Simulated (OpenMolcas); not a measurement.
**O, step by step**

Aim: a series of 9 runs (ROHF/def2-SVP, CASSCF(6,4)/def2-SVP, CASPT2(6,4)/def2-SVP, CASPT2[IPEA 0](6,4)/def2-SVP, SC-NEVPT2(6,4)/def2-SVP, PC-NEVPT2(6,4)/def2-SVP, MC-PDFT[tPBE](6,4)/def2-SVP, MC-PDFT[ftPBE](6,4)/def2-SVP, and more) of O. 

The calculation is run with OpenMolcas 26.06.

72 further runs of the same task are left out: 72 set aside as unsound or not needed.

## 1. The energy at ROHF/def2-SVP (run 1)

File step1.input:

```
* O Hartree-Fock

&GATEWAY
  BasLib
  $CurrDir
  Coord
  1
  angstrom
  O        0.000000       0.000000       0.000000
  Basis
  def2-SVP
  Group
  NoSym

&SEWARD

&SCF
  UHF
  Spin
  3
  PrOrbitals
  1 1

&RASSCF
  FileOrb
  $Project.UnaOrb
  Spin
  3
  Nactel
  2 0 0
  Inactive
  3
  Ras2
  2
  OutOrbitals
  Canonical
  OrbListing
  Nothing
```

The basis set def2-SVP is read from a file made from the Basis Set Exchange's data (not shown).

The run is started by

```bash
$ export MOLCAS_MEM=1860
$ pymolcas step1.input > step1.log
```

What it wrote:

```text
--- Start Module: gateway ---
[...]
--- Stop Module: gateway /rc=_RC_ALL_IS_WELL_ ---
[...]
      Basis functions           14
[...]
--- Start Module: scf ---
[...]
       Convergence after  21 Iterations
[...]
::    Total SCF energy                                -74.7201009238
[...]
      Total spin, S                                     1.0017643417
[...]
--- Stop Module: scf /rc=_RC_ALL_IS_WELL_ ---
[...]
--- Start Module: rasscf ---
[...]
      Number of active orbitals                  2
[...]
      Spin quantum number                      1.0
[...]
      Active orbitals                            2
[...]
      Number of CSFs                             1
[...]
      Number of root(s) required                 1
[...]
      Convergence after  7 iterations
[...]
      printout of CI-coefficients larger than  0.05 for root  1
      energy=     -74.715069
      conf/sym  11     Coeff  Weight
             1  uu   1.00000 1.00000
      Natural orbitals and occupation numbers for root  1
      sym 1:   1.000000   1.000000
      ************************************************************************************************************************
      *                                                    Final results                                                     *
[...]
::    RASSCF root number  1 Total energy:    -74.71506897
[...]
      Total electronic charge=    8.000000
      Total            charge=   -0.000000
[...]
      Dipole Moment (debye):
      Origin of the operator (angstrom)=    0.0000    0.0000    0.0000
                   X= -1.0276E-13               Y= -5.6360E-16               Z= -7.4636E-15           Total=  1.0304E-13
      Quadrupole Moment (debye*angstrom):
[...]
--- Stop Module: rasscf /rc=_RC_ALL_IS_WELL_ ---
[...]
```

Wall time 4.8 s (1 thread of AMD EPYC 7R43 (Zen 3), shared host); peak memory 0.37 GiB.

## 2. The O atom: a single-point energy at CASSCF(6,4)/def2-SVP (run 2)

File step2.inp:

```
&GATEWAY
BasLib = $CurrDir
Coord
1
angstrom
O        0.000000       0.000000       0.000000
Basis = def2-SVP
Group = NoSym
&SEWARD
&RASSCF
FileOrb = $CurrDir/step1.RasOrb
Spin = 3
Nactel = 6 0 0
Inactive = 1
Ras2 = 4
OrbListing = Nothing
OrbAppear = Compact
```

The basis set def2-SVP is read from a file made from the Basis Set Exchange's data (not shown).

The run is started by

```bash
$ export MOLCAS_MEM=1860
$ pymolcas step2.inp > step2.log
```

What it wrote:

```text
--- Start Module: gateway ---
[...]
--- Stop Module: gateway /rc=_RC_ALL_IS_WELL_ ---
--- Start Module: seward ---
[...]
      Basis functions           14
--- Stop Module: seward /rc=_RC_ALL_IS_WELL_ ---
[...]
--- Start Module: rasscf ---
[...]
      Number of active orbitals                  4
[...]
      Spin quantum number                      1.0
[...]
      Active orbitals                            4
[...]
      Number of CSFs                             6
[...]
      Number of root(s) required                 1
[...]
      Convergence after  4 iterations
[...]
      printout of CI-coefficients larger than  0.05 for root  1
      energy=     -74.715069
      conf/sym  1111     Coeff  Weight
             1  22uu   1.00000 1.00000
      Natural orbitals and occupation numbers for root  1
      sym 1:   2.000000   2.000000   1.000000   1.000000
      ************************************************************************************************************************
      *                                                    Final results                                                     *
[...]
::    RASSCF root number  1 Total energy:    -74.71506897
[...]
      Total electronic charge=    8.000000
      Total            charge=   -0.000000
[...]
      Dipole Moment (debye):
      Origin of the operator (angstrom)=    0.0000    0.0000    0.0000
                   X= -5.0198E-14               Y= -8.6035E-16               Z= -8.8191E-15           Total=  5.0974E-14
      Quadrupole Moment (debye*angstrom):
[...]
--- Stop Module: rasscf /rc=_RC_ALL_IS_WELL_ ---
[...]
```

Run time: 2.9 s. Hardware: 1 thread of AMD EPYC 7R43 (Zen 3), shared host; peak memory 0.36 GiB.

Runs 3 to 8 aren't shown in full; the table further down has their settings and results.

## 3. The O atom: the energy at MRCI(6,4)/def2-SVP (run 9)

File step9.input:

```
* O MRCI
>>> EXPORT MOLCAS_PRINT=2
&GATEWAY
BasLib
$CurrDir
Coord
1
angstrom
O        0.000000       0.000000       0.000000
Basis
def2-SVP
Group
NoSym
&SEWARD
&RASSCF
FileOrb
$CurrDir/step2.RasOrb
Spin
3
Nactel
6 0 0
Inactive
1
Ras2
4
OrbListing
Nothing
OrbAppear
Compact
&MOTRA
LumOrb
Frozen
1
&GUGA
Electrons
6
Spin
3
Inactive
0
Active
4
CIAll
1
&MRCI
SDCI
```

The basis set def2-SVP is read from a file made from the Basis Set Exchange's data (not shown).

Run the same way, it converges to -74.83477 Eh (log not shown).

## 4. The series

```csv
run,level,active rule,inactive,energy (Eh),dipole moment (D) of the reference,wall time
1,ROHF/def2-SVP,–,–,-74.715069,0.00,4.8 s
2,"CASSCF(6,4)/def2-SVP",full valence,1,-74.715069,0.00,2.9 s
3,"CASPT2(6,4)/def2-SVP",full valence,1,-74.824947,0.00,3 s
4,"CASPT2[IPEA 0](6,4)/def2-SVP",full valence,1,-74.828804,0.00,3.3 s
5,"SC-NEVPT2(6,4)/def2-SVP",full valence,1,-74.812627,0.00,2.9 s
6,"PC-NEVPT2(6,4)/def2-SVP",full valence,1,-74.812809,0.00,2.9 s
7,"MC-PDFT[tPBE](6,4)/def2-SVP",full valence,1,-74.903914,0.00,3.3 s
8,"MC-PDFT[ftPBE](6,4)/def2-SVP",full valence,1,-74.927988,0.00,3.3 s
9,"MRCI(6,4)/def2-SVP",full valence,1,-74.834773,0.00,3.3 s
```

## 5. What came out

| quantity | value |
| --- | --- |
| O atom, run 9: total energy | -74.83477 Eh |
| O atom, run 9: dipole moment (CASSCF density) | 0.00 D |

**Reading.** Below the ROHF energy at the same shape and in the same basis (def2-SVP): CASSCF(6,4) +0.0 mEh; CASPT2(6,4) -109.9 mEh; CASPT2[IPEA 0](6,4) -113.7 mEh; SC-NEVPT2(6,4) -97.6 mEh; PC-NEVPT2(6,4) -97.7 mEh; MRCI(6,4) -119.7 mEh. Active-space methods hold only the correlation inside their space unless a perturbation or CI step follows. All runs together took 30 s, the longest 4.8 s.
